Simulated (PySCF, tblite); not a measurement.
# CH3AlBrO2S−: diradical character

What do calculations give for the diradical character of CH3AlBrO2S− (`C[S](=O)(=O)[Al-][Br]`)?

Programs: tblite 0.8.0 and PySCF 2.14.0, with routines of our own; each step states its level. All values are computed. Atoms count from 0.

## Step 1: The starting structure

9 atoms, charge -1, high-spin multiplicity 3; geometry from: distance geometry.

## Step 2: Geometry optimisation with GFN2-xTB, multiplicity 3

Job settings and geometry (Å):

```
{"job": {"kind": "relax", "method": "GFN2-xTB"}, "charge": -1, "multiplicity": 3}
Al     1.578700     1.635800     0.169500
Br     3.198600     0.168300    -0.705900
S     -0.418500     0.712400     0.425100
C     -0.514600    -0.961200    -0.139100
O     -1.383400     1.587800    -0.344500
O     -0.867000     0.768200     1.867400
H     -1.006600    -1.635200     0.590900
H      0.526000    -1.284400    -0.352100
H     -1.113500    -0.991700    -1.084000
```

The run is started by

```console
$ OMP_NUM_THREADS=1 python exch_run.py task.json out
```

This one command runs all jobs of the session in turn.

Log:

```text
step      E/eV     max force
  0    -553.58893    4.554
  1    -553.89958    1.082
  2    -553.95953    0.900
  3    -554.01594    0.565
  4    -554.03260    0.459
  5    -554.04443    0.293
  6    -554.05027    0.203
  7    -554.05468    0.199
  8    -554.05690    0.157
  9    -554.05813    0.103
 10    -554.05948    0.138
 11    -554.06154    0.149
 12    -554.06380    0.187
 13    -554.06610    0.164
 14    -554.06901    0.233
 15    -554.07313    0.312
 16    -554.07817    0.310
 17    -554.08284    0.258
 18    -554.08576    0.145
 19    -554.08778    0.148
 20    -554.09032    0.195
 21    -554.09339    0.204
 22    -554.09625    0.171
 23    -554.09845    0.139
 24    -554.10007    0.139
 25    -554.10172    0.130
 26    -554.10311    0.093
 27    -554.10390    0.096
 28    -554.10450    0.098
 29    -554.10563    0.137
 30    -554.10848    0.247
 31    -554.11619    0.462
 32    -554.12489    0.748
 33    -554.14256    0.658
 34    -554.18065    0.511
 35    -554.19518    0.364
 36    -554.19928    0.431
 37    -554.21492    0.346
 38    -554.23436    0.297
 39    -554.24852    0.258
 40    -554.25616    0.173
 41    -554.25976    0.213
 42    -554.26556    0.296
 43    -554.27585    0.433
 44    -554.31197    0.829
 45    -554.33888    1.354
 46    -554.39547    1.178
 47    -554.55594    0.732
 48    -554.67163    0.828
 49    -554.87463    3.551
 50    -554.53362    5.956
 51    -554.77276    3.278
 52    -554.65049    3.485
 53    -554.77349    3.275
 54    -554.77422    3.278
 55    -555.12514    4.229
 56    -555.28637    4.684
 57    -555.67200    3.911
 58    -556.12264    3.486
 59    -556.43624    2.437
 60    -556.51381    2.244
 61    -556.62767    0.422
 62    -556.63760    0.289
 63    -556.65164    0.303
 64    -556.66168    0.358
 65    -556.67738    0.366
 66    -556.69052    0.326
 67    -556.70418    0.346
 68    -556.71618    0.392
 69    -556.72944    0.284
 70    -556.74216    0.298
 71    -556.75271    0.270
 72    -556.76174    0.291
 73    -556.76884    0.245
 74    -556.75573    0.778
 75    -556.77336    0.138
 76    -556.77469    0.112
 77    -556.78074    0.389
 78    -556.78510    0.145
 79    -556.78938    0.140
 80    -556.79551    0.404
 81    -556.80105    0.259
 82    -556.80826    0.228
 83    -556.82056    0.549
 84    -556.83556    0.372
 85    -556.84920    0.368
 86    -556.86875    0.546
 87    -556.88032    0.455
 88    -556.89038    0.343
 89    -556.89912    0.324
 90    -556.90622    0.249
 91    -556.91807    0.257
 92    -556.93190    0.328
 93    -556.94384    0.421
 94    -556.95904    0.286
 95    -556.96993    0.229
 96    -556.97415    0.258
 97    -556.97646    0.585
 98    -556.97642    0.158
 99    -556.98161    0.081
100    -556.98279    0.183
101    -556.98384    0.186
102    -556.98603    0.075
103    -556.98642    0.057
104    -556.98710    0.073
105    -556.98753    0.057
106    -556.98813    0.071
107    -556.98864    0.058
108    -556.98908    0.027
109    -556.98920    0.028
110    -556.98928    0.028
111    -556.98939    0.037
112    -556.98956    0.041
113    -556.98986    0.050
114    -556.99017    0.031
115    -556.99036    0.040
116    -556.99048    0.028
117    -556.99058    0.030
118    -556.99068    0.044
119    -556.99082    0.057
120    -556.99106    0.079
121    -556.99136    0.087
122    -556.99164    0.068
123    -556.99182    0.031
124    -556.99187    0.010
```

Step by step: (not every step is listed)

| step | energy from step 0 (eV) | largest force (eV/Å) |
| --- | --- | --- |
| 0 | 0.0000 | 4.5544 |
| 1 | -0.3107 | 1.0823 |
| 2 | -0.3706 | 0.9004 |
| 3 | -0.4270 | 0.5654 |
| 4 | -0.4437 | 0.4589 |
| 5 | -0.4555 | 0.2932 |
| 6 | -0.4613 | 0.2032 |
| 7 | -0.4657 | 0.1995 |
| 8 | -0.4680 | 0.1566 |
| 19 | -0.4988 | 0.1476 |
| 30 | -0.5195 | 0.2474 |
| 41 | -0.6708 | 0.2135 |
| 52 | -1.0616 | 3.4851 |
| 63 | -3.0627 | 0.3027 |
| 74 | -3.1668 | 0.7777 |
| 85 | -3.2603 | 0.3684 |
| 96 | -3.3852 | 0.2577 |
| 107 | -3.3997 | 0.0578 |
| 118 | -3.4017 | 0.0445 |
| 119 | -3.4019 | 0.0573 |
| 120 | -3.4021 | 0.0788 |
| 121 | -3.4024 | 0.0874 |
| 122 | -3.4027 | 0.0677 |
| 123 | -3.4029 | 0.0306 |
| 124 | -3.4029 | 0.0099 |

Distances of close pairs at the start and the end, largest changes first:

| bond | before (Å) | after (Å) | change (Å) |
| --- | --- | --- | --- |
| Al0–S2 | 2.215 | 3.721 | +1.506 |
| Al0–O4 | 3.007 | 1.606 | -1.400 |
| S2–O4 | 1.513 | 2.126 | +0.613 |
| S2–C3 | 1.769 | 1.840 | +0.071 |
| Al0–Br1 | 2.355 | 2.409 | +0.055 |
| C3–H8 | 1.119 | 1.086 | -0.034 |
| C3–H7 | 1.110 | 1.083 | -0.027 |
| C3–H6 | 1.109 | 1.085 | -0.023 |

Final coordinates:

```
Al    1.7611    1.7755   -1.0705
Br    4.1577    1.5772   -1.2191
S    -0.8251    0.3811    1.2127
C    -0.9301   -1.0174    0.0222
O     0.7190    1.0516   -0.0855
O    -2.0046    0.0574    2.1173
H    -1.5680   -1.7751    0.4664
H     0.0714   -1.3871   -0.1590
H    -1.3546   -0.6513   -0.9075
```

## Step 3: Optimising the geometry at PBE0-D3(BJ)/def2-SVP, multiplicity 3

The job, as its differences from that of step 2:

```diff
@@ -1,2 +1,2 @@
-{"job": {"kind": "relax", "method": "GFN2-xTB"}, "charge": -1, "multiplicity": 3}
+{"job": {"kind": "geom", "xc": "PBE0", "basis": "def2-SVP", "d3": "d3bj", "grid": 1, "mult": 3}, "charge": -1, "multiplicity": 3}
 Al     1.578700     1.635800     0.169500
```

Log:

```text
step   0  E = -3403.72344713  max force = 0.062460
step   1  E = -3403.73803167  max force = 0.022643
step   2  E = -3403.74081598  max force = 0.004735
step   3  E = -3403.74164421  max force = 0.002460
step   4  E = -3403.74253029  max force = 0.007799
step   5  E = -3403.74369366  max force = 0.012411
step   6  E = -3403.74515706  max force = 0.010976
step   7  E = -3403.74771318  max force = 0.005488
step   8  E = -3403.74831757  max force = 0.004804
step   9  E = -3403.74871140  max force = 0.002188
step  10  E = -3403.74886545  max force = 0.000806
step  11  E = -3403.74894516  max force = 0.001331
step  12  E = -3403.74898294  max force = 0.001124
step  13  E = -3403.74899174  max force = 0.002169
step  14  E = -3403.74893327  max force = 0.002269
step  15  E = -3403.74896247  max force = 0.002784
step  16  E = -3403.74899428  max force = 0.001631
step  17  E = -3403.74899914  max force = 0.000821
step  18  E = -3403.74899928  max force = 0.000563
step  19  E = -3403.74899863  max force = 0.000445
step  20  E = -3403.74899821  max force = 0.000426
optimisation converged
```

Run time: 4.9 min. Hardware: 1 thread of Intel Xeon Platinum 8259CL at 2.50GHz, shared host.

Step by step: (the energy doesn't fall at every step)

| step | energy from step 0 (eV) | largest force component (eV/Å) |
| --- | --- | --- |
| 0 | 0.0000 | 3.2118 |
| 1 | -0.3969 | 1.1644 |
| 2 | -0.4726 | 0.2435 |
| 3 | -0.4952 | 0.1265 |
| 4 | -0.5193 | 0.4010 |
| 5 | -0.5509 | 0.6382 |
| 6 | -0.5908 | 0.5644 |
| 7 | -0.6603 | 0.2822 |
| 8 | -0.6768 | 0.2470 |
| 9 | -0.6875 | 0.1125 |
| 10 | -0.6917 | 0.0414 |
| 11 | -0.6938 | 0.0684 |
| 12 | -0.6949 | 0.0578 |
| 13 | -0.6951 | 0.1115 |
| 14 | -0.6935 | 0.1167 |
| 15 | -0.6943 | 0.1432 |
| 16 | -0.6952 | 0.0839 |
| 17 | -0.6953 | 0.0422 |
| 18 | -0.6953 | 0.0290 |
| 19 | -0.6953 | 0.0229 |
| 20 | -0.6953 | 0.0219 |

Close pairs (by a distance rule), those that changed most:

| bond | before (Å) | after (Å) | change (Å) |
| --- | --- | --- | --- |
| Al0–S2 | 2.215 | 2.360 | +0.145 |
| S2–C3 | 1.769 | 1.817 | +0.048 |
| S2–O4 | 1.513 | 1.488 | -0.025 |
| S2–O5 | 1.511 | 1.487 | -0.025 |
| C3–H8 | 1.119 | 1.097 | -0.022 |
| Al0–Br1 | 2.355 | 2.371 | +0.017 |
| C3–H7 | 1.110 | 1.098 | -0.012 |
| C3–H6 | 1.109 | 1.101 | -0.008 |

The end geometry stands in the next job.

| at the end point | value |
| --- | --- |
| point group (found at 0.08 Å tolerance) | C1 |
| ⟨S²⟩ | 2.002 |

## Step 4: Optimising the geometry at PBE0-D3(BJ)/def2-SVP, multiplicity 1 (broken symmetry allowed)

Job settings and geometry (Å):

```
{"job": {"kind": "geom", "xc": "PBE0", "basis": "def2-SVP", "d3": "d3bj", "grid": 1, "mult": 1, "from_first": true, "bs": true}, "charge": -1, "multiplicity": 1}
Al     1.344548     1.809608    -0.532783
Br     3.334849     0.567846    -0.186582
S     -0.460031     0.685682     0.492203
C     -0.535890    -0.970817    -0.249806
O     -1.731815     1.343870     0.088139
O     -0.269925     0.398010     1.938331
H     -1.388753    -1.463143     0.242064
H      0.404473    -1.495695    -0.033305
H     -0.697756    -0.875361    -1.330961
```

Log:

```text
step   0  E = -3403.79116566  max force = 0.029783
step   1  E = -3403.79921228  max force = 0.013088
step   2  E = -3403.80208862  max force = 0.004643
step   3  E = -3403.80268289  max force = 0.005105
step   4  E = -3403.80338672  max force = 0.003606
step   5  E = -3403.80418780  max force = 0.003487
step   6  E = -3403.80387071  max force = 0.002241
step   7  E = -3403.80486853  max force = 0.001852
step   8  E = -3403.80502667  max force = 0.001219
step   9  E = -3403.80522245  max force = 0.001464
step  10  E = -3403.80400748  max force = 0.004925
step  11  E = -3403.80475756  max force = 0.003807
step  12  E = -3403.80522681  max force = 0.000800
step  13  E = -3403.80528872  max force = 0.001237
step  14  E = -3403.80530178  max force = 0.000654
step  15  E = -3403.80528846  max force = 0.000374
step  16  E = -3403.80527888  max force = 0.000199
step  17  E = -3403.80527461  max force = 0.000148
step  18  E = -3403.80527301  max force = 0.000140
optimisation converged
```

It took 4.6 min on 1 thread of Intel Xeon Platinum 8259CL at 2.50GHz, shared host.

Step by step: (the energy doesn't fall at every step)

| step | energy from step 0 (eV) | largest force component (eV/Å) |
| --- | --- | --- |
| 0 | 0.0000 | 1.5315 |
| 1 | -0.2190 | 0.6730 |
| 2 | -0.2972 | 0.2388 |
| 3 | -0.3134 | 0.2625 |
| 4 | -0.3326 | 0.1854 |
| 5 | -0.3544 | 0.1793 |
| 6 | -0.3457 | 0.1152 |
| 7 | -0.3729 | 0.0952 |
| 8 | -0.3772 | 0.0627 |
| 9 | -0.3825 | 0.0753 |
| 10 | -0.3494 | 0.2533 |
| 11 | -0.3699 | 0.1958 |
| 12 | -0.3826 | 0.0411 |
| 13 | -0.3843 | 0.0636 |
| 14 | -0.3847 | 0.0336 |
| 15 | -0.3843 | 0.0192 |
| 16 | -0.3840 | 0.0102 |
| 17 | -0.3839 | 0.0076 |
| 18 | -0.3839 | 0.0072 |

Distances of close pairs at the start and the end, largest changes first:

| bond | before (Å) | after (Å) | change (Å) |
| --- | --- | --- | --- |
| Al0–S2 | 2.360 | 2.470 | +0.110 |
| Al0–Br1 | 2.371 | 2.442 | +0.071 |
| S2–O5 | 1.487 | 1.496 | +0.009 |
| S2–O4 | 1.488 | 1.496 | +0.008 |
| S2–C3 | 1.817 | 1.818 | +0.001 |
| C3–H7 | 1.098 | 1.097 | -0.001 |
| C3–H6 | 1.101 | 1.100 | -0.001 |
| C3–H8 | 1.097 | 1.098 | +0.000 |

The end geometry:

| atom | x (Å) | y (Å) | z (Å) |
| --- | --- | --- | --- |
| Al0 | 1.56595 | 2.10539 | 0.11229 |
| Br1 | 2.72556 | 0.27841 | -1.01926 |
| S2 | -0.42587 | 0.69820 | 0.50672 |
| C3 | -0.41867 | -0.99535 | -0.15425 |
| O4 | -1.57863 | 1.34129 | -0.19672 |
| O5 | -0.55828 | 0.49781 | 1.98326 |
| H6 | -1.39673 | -1.39635 | 0.14924 |
| H7 | 0.40610 | -1.56453 | 0.29294 |
| H8 | -0.31974 | -0.96486 | -1.24692 |

| at the end point | value |
| --- | --- |
| ⟨S²⟩ | 0.000 |

## Step 5: Diradical character: CASSCF and SC-NEVPT2/def2-SVP (2,2), geometry of multiplicity 3

The job, as its differences from that of step 4:

```diff
@@ -1,2 +1,2 @@
-{"job": {"kind": "geom", "xc": "PBE0", "basis": "def2-SVP", "d3": "d3bj", "grid": 1, "mult": 1, "from_first": true, "bs": true}, "charge": -1, "multiplicity": 1}
+{"job": {"kind": "cas", "basis": "def2-SVP", "active": "magnetic"}, "charge": -1, "high_spin_multiplicity": 3}
 Al     1.344548     1.809608    -0.532783
```

Level: CASSCF and SC-NEVPT2/def2-SVP spin states, gas phase.

Log:

```text
start orbitals: natural orbitals of the high-spin HF determinant (converged)
active space: 2 electrons in 2 orbitals, 44 closed; orbitals optimised for multiplicities 3 1
macro   0  E = -3400.5404527785  dE =  0.000e+00  |g| = 1.009e-01
macro   1  E = -3400.5430505176  dE = -2.598e-03  |g| = 3.124e-02
macro   2  E = -3400.5434077384  dE = -3.572e-04  |g| = 1.456e-02
macro   3  E = -3400.5434356337  dE = -2.790e-05  |g| = 8.490e-03
macro   4  E = -3400.5434437889  dE = -8.155e-06  |g| = 2.497e-03
macro   5  E = -3400.5434446471  dE = -8.582e-07  |g| = 8.165e-04
macro   6  E = -3400.5434447628  dE = -1.157e-07  |g| = 3.224e-04
macro   7  E = -3400.5434447866  dE = -2.386e-08  |g| = 1.851e-04
CASSCF converged, mean energy = -3400.5434447866
2S+1 = 3  root 0  E(CAS) = -3400.52367807  E(NEVPT2) = -3401.44691884  occupations 1.000 1.000
2S+1 = 1  root 0  E(CAS) = -3400.56321150  E(NEVPT2) = -3401.49336006  occupations 1.878 0.122
2S+1 = 1  root 1  E(CAS) = -3400.40544449  E(NEVPT2) = -3401.38026351  occupations 1.065 0.935
2S+1 = 1  root 2  E(CAS) = -3400.31592709  E(NEVPT2) = -3401.28501940  occupations 1.879 0.121
D(spin-spin) = -0.1392 cm-1, E/D = 0.093
D(spin-orbit) = -0.0930 cm-1, D(total) = 0.1108 cm-1, E/D = 0.225
```

It took 11 s on 1 thread of Intel Xeon Platinum 8259CL at 2.50GHz, shared host.

In short:

| quantity | value |
| --- | --- |
| low less high spin (NEVPT2) | -29.1 kcal/mol |
| diradical index y0 | 0.12 |
| zero-field D | 0.111 cm⁻¹ |

Mulliken spin populations of the high-spin state:

| atom | value (e) |
| --- | --- |
| Al0 | 1.90 |
| Br1 | 0.05 |
| S2 | 0.03 |
| C3 | 0.00 |
| O4 | 0.01 |
| O5 | 0.01 |
| H6 | 0.00 |
| H7 | 0.00 |
| H8 | 0.00 |

## Step 6: Diradical character: CASSCF and SC-NEVPT2/def2-SVP (2,2), geometry of multiplicity 3

The job, as its differences from that of step 5:

```diff
@@ -1,2 +1,2 @@
-{"job": {"kind": "cas", "basis": "def2-SVP", "active": "magnetic"}, "charge": -1, "high_spin_multiplicity": 3}
+{"job": {"kind": "cas", "basis": "def2-SVP", "active": "natural", "max": 6, "thr": 0.006, "orbitals": "low"}, "charge": -1, "high_spin_multiplicity": 3}
 Al     1.344548     1.809608    -0.532783
```

Level: CASSCF and SC-NEVPT2/def2-SVP spin states, gas phase.

Log:

```text
start orbitals: natural orbitals of the high-spin HF determinant (converged)
active space: 2 electrons in 2 orbitals, 44 closed; orbitals optimised for multiplicities 1
macro   0  E = -3400.5548110583  dE =  0.000e+00  |g| = 2.023e-01
macro   1  E = -3400.5668893879  dE = -1.208e-02  |g| = 5.314e-02
macro   2  E = -3400.5682143575  dE = -1.325e-03  |g| = 3.165e-02
macro   3  E = -3400.5683529730  dE = -1.386e-04  |g| = 1.561e-02
macro   4  E = -3400.5683809754  dE = -2.800e-05  |g| = 6.087e-03
macro   5  E = -3400.5683847738  dE = -3.798e-06  |g| = 1.645e-03
macro   6  E = -3400.5683856815  dE = -9.077e-07  |g| = 9.364e-04
macro   7  E = -3400.5683858955  dE = -2.140e-07  |g| = 5.830e-04
macro   8  E = -3400.5683859975  dE = -1.019e-07  |g| = 3.283e-04
macro   9  E = -3400.5683860327  dE = -3.522e-08  |g| = 1.983e-04
CASSCF converged, mean energy = -3400.5683860327
2S+1 = 3  root 0  E(CAS) = -3400.48714655  E(NEVPT2) = -3401.42557859  occupations 1.000 1.000
2S+1 = 1  root 0  E(CAS) = -3400.56838603  E(NEVPT2) = -3401.49344601  occupations 1.891 0.109
2S+1 = 1  root 1  E(CAS) = -3400.32488581  E(NEVPT2) = -3401.34650427  occupations 1.022 0.978
2S+1 = 1  root 2  E(CAS) = -3400.21078810  E(NEVPT2) = -3401.24801523  occupations 1.891 0.109
D(spin-spin) = -0.2145 cm-1, E/D = 0.022
D(spin-orbit) = 0.0031 cm-1, D(total) = -0.2160 cm-1, E/D = 0.028
```

Wall time 6.7 s (1 thread of Intel Xeon Platinum 8259CL at 2.50GHz, shared host).

J and the spin gap of this run are not to be taken as properties: the orbitals were optimised for multiplicity 1 alone, so the other state lies too high.

## Step 7: Diradical character: HF/def2-SVP, geometry of multiplicity 3

The job, as its differences from that of step 6:

```diff
@@ -1,2 +1,2 @@
-{"job": {"kind": "cas", "basis": "def2-SVP", "active": "natural", "max": 6, "thr": 0.006, "orbitals": "low"}, "charge": -1, "high_spin_multiplicity": 3}
+{"job": {"kind": "bs", "xc": "HF", "basis": "def2-SVP", "rks": true, "grid": 1}, "charge": -1, "high_spin_multiplicity": 3}
 Al     1.344548     1.809608    -0.532783
```

Level: HF/def2-SVP high-spin, broken-symmetry and restricted single points, gas phase.

Log:

```text
high-spin state, multiplicity 3
final grid: 86456 points
cycle   1  E = -3400.2820779843  dE =  5.406e-02  |g| = 6.761e-01  |ddm| = 2.601e+00
cycle   2  E = -3400.4037606495  dE = -1.217e-01  |g| = 5.182e-01  |ddm| = 1.162e+00
cycle   3  E = -3400.5163510243  dE = -1.126e-01  |g| = 6.476e-02  |ddm| = 5.059e-01
cycle   4  E = -3400.5246663085  dE = -8.315e-03  |g| = 2.501e-02  |ddm| = 2.377e-01
cycle   5  E = -3400.5264123643  dE = -1.746e-03  |g| = 1.405e-02  |ddm| = 1.095e-01
cycle   6  E = -3400.5268936372  dE = -4.813e-04  |g| = 7.374e-03  |ddm| = 5.669e-02
cycle   7  E = -3400.5270548207  dE = -1.612e-04  |g| = 3.924e-03  |ddm| = 3.668e-02
cycle   8  E = -3400.5270885212  dE = -3.370e-05  |g| = 2.015e-03  |ddm| = 1.588e-02
cycle   9  E = -3400.5270987887  dE = -1.027e-05  |g| = 6.597e-04  |ddm| = 1.099e-02
cycle  10  E = -3400.5270998886  dE = -1.100e-06  |g| = 2.682e-04  |ddm| = 3.255e-03
cycle  11  E = -3400.5271000700  dE = -1.814e-07  |g| = 1.066e-04  |ddm| = 1.357e-03
cycle  12  E = -3400.5271000957  dE = -2.570e-08  |g| = 4.642e-05  |ddm| = 4.551e-04
cycle  13  E = -3400.5271000997  dE = -4.090e-09  |g| = 2.401e-05  |ddm| = 1.648e-04
converged SCF energy = -3400.5271000997

broken-symmetry state, M_S = 0, start: spins of the second site flipped
final grid: 42960 points
cycle   1  E = -3400.5382001179  dE = -2.841e-02  |g| = 4.688e-02  |ddm| = 3.765e-01
cycle   2  E = -3400.5468356244  dE = -8.636e-03  |g| = 2.820e-02  |ddm| = 1.974e-01
cycle   3  E = -3400.5521821333  dE = -5.347e-03  |g| = 1.270e-02  |ddm| = 2.333e-01
cycle   4  E = -3400.5530519163  dE = -8.698e-04  |g| = 8.053e-03  |ddm| = 7.892e-02
cycle   5  E = -3400.5534698471  dE = -4.179e-04  |g| = 3.615e-03  |ddm| = 7.539e-02
cycle   6  E = -3400.5535351721  dE = -6.532e-05  |g| = 1.476e-03  |ddm| = 2.921e-02
cycle   7  E = -3400.5535467387  dE = -1.157e-05  |g| = 5.719e-04  |ddm| = 1.343e-02
cycle   8  E = -3400.5535480870  dE = -1.348e-06  |g| = 3.077e-04  |ddm| = 4.665e-03
cycle   9  E = -3400.5535483305  dE = -2.435e-07  |g| = 1.560e-04  |ddm| = 1.950e-03
cycle  10  E = -3400.5535483914  dE = -6.091e-08  |g| = 8.486e-05  |ddm| = 7.294e-04
cycle  11  E = -3400.5535484138  dE = -2.235e-08  |g| = 3.573e-05  |ddm| = 5.658e-04
cycle  12  E = -3400.5535484181  dE = -4.315e-09  |g| = 1.353e-05  |ddm| = 2.293e-04
converged SCF energy = -3400.5535484181

<S^2> high spin = 2.0032, broken symmetry = 0.4209
E(HS) - E(BS) = 5804.73 cm-1
J_noodleman = -5804.73 cm-1
J_unprojected = -2902.37 cm-1
J_yamaguchi = -3668.63 cm-1

restricted closed-shell singlet
final grid: 42960 points
cycle   1  E = -3400.5491651109  dE = -7.285e-03  |g| = 2.820e-02  |ddm| = 3.623e-01
cycle   2  E = -3400.5496208932  dE = -4.558e-04  |g| = 1.132e-02  |ddm| = 7.531e-02
cycle   3  E = -3400.5496839538  dE = -6.306e-05  |g| = 6.268e-03  |ddm| = 2.535e-02
cycle   4  E = -3400.5497023698  dE = -1.842e-05  |g| = 1.628e-03  |ddm| = 1.371e-02
cycle   5  E = -3400.5497043003  dE = -1.931e-06  |g| = 5.501e-04  |ddm| = 4.609e-03
cycle   6  E = -3400.5497046031  dE = -3.028e-07  |g| = 2.025e-04  |ddm| = 2.274e-03
cycle   7  E = -3400.5497046322  dE = -2.912e-08  |g| = 7.699e-05  |ddm| = 7.365e-04
cycle   8  E = -3400.5497046367  dE = -4.429e-09  |g| = 3.064e-05  |ddm| = 2.829e-04
converged SCF energy = -3400.5497046367
```

Run time: 6.1 s. Hardware: 1 thread of Intel Xeon Platinum 8259CL at 2.50GHz, shared host.

J and the spin gap of this run are not to be taken as properties: the broken-symmetry state has ⟨S²⟩ 0.42 where antiparallel sites give about 1.0, so the electrons meant to stay apart are largely paired.

Key values:

| quantity | value |
| --- | --- |
| closed shell less high spin | -14.2 kcal/mol |

(Continued in part 2 of 4.)
